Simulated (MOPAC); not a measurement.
# PM6-DH+ run of C2H7BrSn (SMILES C[CH2][SnH2][Br])

Aim: the electrostatic solvation energy at fixed shape (COSMO, hexane) of C2H7BrSn at PM6-DH+, from 2 runs. 

The calculation is run with MOPAC 23.2.5.

3 further runs of the same task are left out: 3 set aside as unsound or not needed.

### Step 1. Starting point

C2H7BrSn has 11 atoms, charge 0, and is taken as a singlet. SMILES: `C[CH2][SnH2][Br]`. The shape comes from a force field and isn't a relaxed structure. This is one conformer, not always the lowest.

Bond lengths: C1–C2 1.496 Å, C2–Sn3 2.135 Å, Sn3–Br4 2.438 Å, C1–H5 1.162 Å, C1–H6 1.136 Å, C1–H7 1.090 Å, C2–H8 1.079 Å, C2–H9 1.095 Å, Sn3–H10 1.801 Å, Sn3–H11 1.729 Å. Some angles: C1–C2–Sn3 108.8°, C2–Sn3–Br4 110.6°, C1–C2–H8 112.3°, C1–C2–H9 106.8°, Sn3–C2–H8 109.7°, Sn3–C2–H9 109.7°, C2–C1–H5 107.7°, C2–C1–H6 110.7°, C2–C1–H7 114.5°, C2–Sn3–H10 108.6°.

### Step 2. The energy at PM6-DH+

mol.xyz reads:

```xyz
11
C2H7BrSn
C     -0.044500     1.408800     0.243700
C      0.004600     0.338800    -0.800300
Sn     0.173400    -1.558700     0.164100
Br    -1.741800    -1.956500     1.619900
H     -0.189300     2.425500    -0.300200
H     -0.983400     1.310600     0.874800
H      0.846300     1.471500     0.868400
H     -0.866600     0.347800    -1.437200
H      0.898500     0.526600    -1.404700
H      1.647400    -1.547900     1.198100
H      0.320700    -2.823400    -1.006100
```

mol.mop reads:

```
PM6-DH+ SHIFT=1 1SCF PRECISE BONDS ITRY=50 MMOK AUX(PRECISION=6) T=10M THREADS=1
C2H7BrSn

C    0.000000  1    0.000000  1    0.000000  1     0   0   0
C    1.495743  1    0.000000  1    0.000000  1     1   0   0
Sn   2.135197  1  108.848477  1    0.000000  1     2   1   0
Br   2.438358  1  110.643431  1   60.231909  1     3   2   1
H    1.162099  1  107.654215  1  182.763886  1     1   2   3
H    1.135546  1  110.682798  1  295.173961  1     1   2   3
H    1.089819  1  114.482637  1   61.854529  1     1   2   3
H    1.079218  1  112.299502  1  121.720360  1     2   1   3
H    1.095274  1  106.815790  1  241.622552  1     2   1   3
H    1.800541  1  108.588449  1  302.444778  1     3   2   1
H    1.729315  1  110.549303  1  183.084757  1     3   2   1
```

Started as:

```bash
$ obabel mol.xyz -omopin -xk "PM6-DH+ SHIFT=1 1SCF PRECISE BONDS ITRY=50 MMOK AUX(PRECISION=6) T=10M THREADS=1" -O mol.mop
$ mopac mol.mop
```

mol.out:

```text
MOPAC v23.2.5
PM6-DH+ CALCULATION RESULTS
[...]
           Empirical Formula: C2 H7 Sn Br  =    11 atoms
      MOLECULAR POINT GROUP   :   C1
[...]
          *                 WARNING                   *
          *                                           *
[...]
          *              END OF WARNING               *
          *                                           *
[...]
     SCF FIELD WAS ACHIEVED
[...]
          FINAL HEAT OF FORMATION =          1.92362 KCAL/MOL =       8.04844 KJ/MOL
          COSMO AREA              =        143.51 SQUARE ANGSTROMS
          COSMO VOLUME            =        140.37 CUBIC ANGSTROMS
          IONIZATION POTENTIAL    =          9.937657 EV
          HOMO LUMO ENERGIES (EV) =         -9.938 -0.303
          NO. OF FILLED LEVELS    =         13
          MOLECULAR WEIGHT        =        229.6713         POINT GROUP:  C1
[...]
                             CARTESIAN COORDINATES
   1    C        0.000000000     0.000000000     0.000000000
   2    C        1.495743000     0.000000000     0.000000000
   3   Sn        2.185553673     2.020699746     0.000000000
   4   Br        1.391135368     3.200247236     1.980696093
   5    H       -0.352431731    -1.106080766     0.053397556
   6    H       -0.401068009     0.451894065     0.961457708
   7    H       -0.451640030     0.467857917    -0.874548858
   8    H        1.905250239    -0.524988731     0.849353957
   9    H        1.812600961    -0.498300340    -0.922454844
  10    H        1.504501827     2.859668722    -1.440224751
  11    H        3.911886310     2.072784958    -0.087138548
           Empirical Formula: C2 H7 Sn Br  =    11 atoms
[...]
              NET ATOMIC CHARGES AND DIPOLE CONTRIBUTIONS
  ATOM NO.   TYPE          CHARGE      No. of ELECS.   s-Pop       p-Pop       d-Pop
    1          C          -0.422546        4.4225     1.08414     3.33840
    2          C          -0.490632        4.4906     1.09894     3.39170
    3         Sn           0.575209        3.4248     1.29245     2.13234
    4         Br          -0.357363        7.3574     1.98666     5.36762     0.00308
    5          H           0.143157        0.8568     0.85684
    6          H           0.151891        0.8481     0.84811
    7          H           0.142175        0.8578     0.85783
    8          H           0.154976        0.8450     0.84502
    9          H           0.153051        0.8469     0.84695
   10          H          -0.022479        1.0225     1.02248
   11          H          -0.027438        1.0274     1.02744
 DIPOLE           X         Y         Z       TOTAL
 POINT-CHG.     1.355    -1.361    -3.138     3.679
 HYBRID        -0.422    -0.112     0.773     0.888
 SUM            0.933    -1.472    -2.365     2.938
[...]
 * JOB ENDED NORMALLY *
[...]
```

Wall time 0.04 s (1 thread of Arm Neoverse N1, shared host).

### Step 3. The charge distribution at PM6-DH+ (COSMO hexane)

c2h7brsn.mop reads:

```
PM6-DH+ 1SCF DENSITY EPS=1.88 SINGLET MULLIK AUX(PRECISION=6) THREADS=1
C2H7BrSn

C
C 1 r2
Sn 2 r3 1 a3
Br 3 r4 2 a4 1 d4
H 1 r5 2 a5 3 d5
H 1 r6 5 a6 2 d6
H 1 r7 6 a7 5 d7
H 2 r8 1 a8 7 d8
H 2 r9 8 a9 1 d9
H 3 r10 2 a10 8 d10
H 3 r11 10 a11 7 d11

r2 1.495743
r3 2.135197
a3 108.848480
r4 2.438358
a4 110.643430
d4 60.231910
r5 1.162099
a5 107.654220
d5 -177.236110
r6 1.135546
a6 103.459120
d6 -117.212010
r7 1.089819
a7 111.237570
d7 116.474190
r8 1.079218
a8 112.299500
d8 -176.425110
r9 1.095274
a9 109.374590
d9 -118.403080
r10 1.800541
a10 108.588450
d10 179.180940
r11 1.729315
a11 108.859990
d11 144.022050
```

Started as:

```bash
$ mopac c2h7brsn.mop
```

c2h7brsn.out, cut to the lines that bear on the results:

```text
MOPAC v23.2.5
PM6-DH+ CALCULATION RESULTS
[...]
           Empirical Formula: C2 H7 Sn Br  =    11 atoms
      MOLECULAR POINT GROUP   :   C1
[...]
          *                 WARNING                   *
          *                                           *
[...]
          *              END OF WARNING               *
          *                                           *
[...]
     SCF FIELD WAS ACHIEVED
[...]
          FINAL HEAT OF FORMATION =          0.46451 KCAL/MOL =       1.94351 KJ/MOL
          VAN DER WAALS AREA      =        143.51 SQUARE ANGSTROMS
          DIELECTRIC ENERGY       =         -0.06710 EV
          COSMO AREA              =        143.51 SQUARE ANGSTROMS
          COSMO VOLUME            =        140.37 CUBIC ANGSTROMS
          IONIZATION POTENTIAL    =          9.952910 EV
          HOMO LUMO ENERGIES (EV) =         -9.953 -0.313
          NO. OF FILLED LEVELS    =         13
          MOLECULAR WEIGHT        =        229.6713         POINT GROUP:  C1
[...]
                             CARTESIAN COORDINATES
   1    C        0.000000000     0.000000000     0.000000000
   2    C        1.495743000     0.000000000     0.000000000
   3   Sn        2.185553778     2.020699710     0.000000000
   4   Br        1.391135548     3.200247195     1.980696126
[...]
              NET ATOMIC CHARGES AND DIPOLE CONTRIBUTIONS
  ATOM NO.   TYPE          CHARGE      No. of ELECS.   s-Pop       p-Pop       d-Pop
    1          C          -0.427048        4.4270     1.08462     3.34243
    2          C          -0.494325        4.4943     1.09937     3.39495
    3         Sn           0.591553        3.4084     1.29149     2.11696
    4         Br          -0.381255        7.3813     1.98655     5.39162     0.00309
    5          H           0.145120        0.8549     0.85488
    6          H           0.151066        0.8489     0.84893
    7          H           0.144218        0.8558     0.85578
    8          H           0.156180        0.8438     0.84382
    9          H           0.156438        0.8436     0.84356
   10          H          -0.019126        1.0191     1.01913
   11          H          -0.022821        1.0228     1.02282
 DIPOLE           X         Y         Z       TOTAL
 POINT-CHG.     1.486    -1.496    -3.412     4.011
 HYBRID        -0.436    -0.103     0.802     0.918
 SUM            1.050    -1.599    -2.611     3.236
[...]
 * JOB ENDED NORMALLY *
[...]
```

Run time: 0.04 s. Hardware: 1 thread of Arm Neoverse N1, shared host.

Atomic charges (e):

| atom | program's own | Mulliken |
| --- | --- | --- |
| C1 | -0.427 | -0.543 |
| C2 | -0.494 | -0.611 |
| Sn3 | +0.592 | +0.564 |
| Br4 | -0.381 | -0.345 |
| H5 | +0.145 | +0.181 |
| H6 | +0.151 | +0.189 |
| H7 | +0.144 | +0.187 |
| H8 | +0.156 | +0.202 |
| H9 | +0.156 | +0.199 |
| H10 | -0.019 | -0.009 |
| H11 | -0.023 | -0.014 |

### Step 4. Outcome

At PM6-DH+:

```
                                        quantity         value
                        gas phase: dipole moment        2.94 D
                          gas phase: HOMO energy      -9.94 eV
                          gas phase: LUMO energy      -0.30 eV
                        gas phase: HOMO–LUMO gap       9.63 eV
                    gas phase: heat of formation  1.9 kcal/mol
                    COSMO, hexane: dipole moment        3.24 D
                      COSMO, hexane: HOMO energy      -9.95 eV
                      COSMO, hexane: LUMO energy      -0.31 eV
                    COSMO, hexane: HOMO–LUMO gap       9.64 eV
                COSMO, hexane: heat of formation  0.5 kcal/mol
energy change from gas to solvent at fixed shape     -0.063 eV
```

In words: The solvent model (COSMO, hexane) lowers the energy by 0.06 eV (−6.1 kJ/mol) at the same shape. It holds the electrostatic part alone, without cavity or dispersion terms.
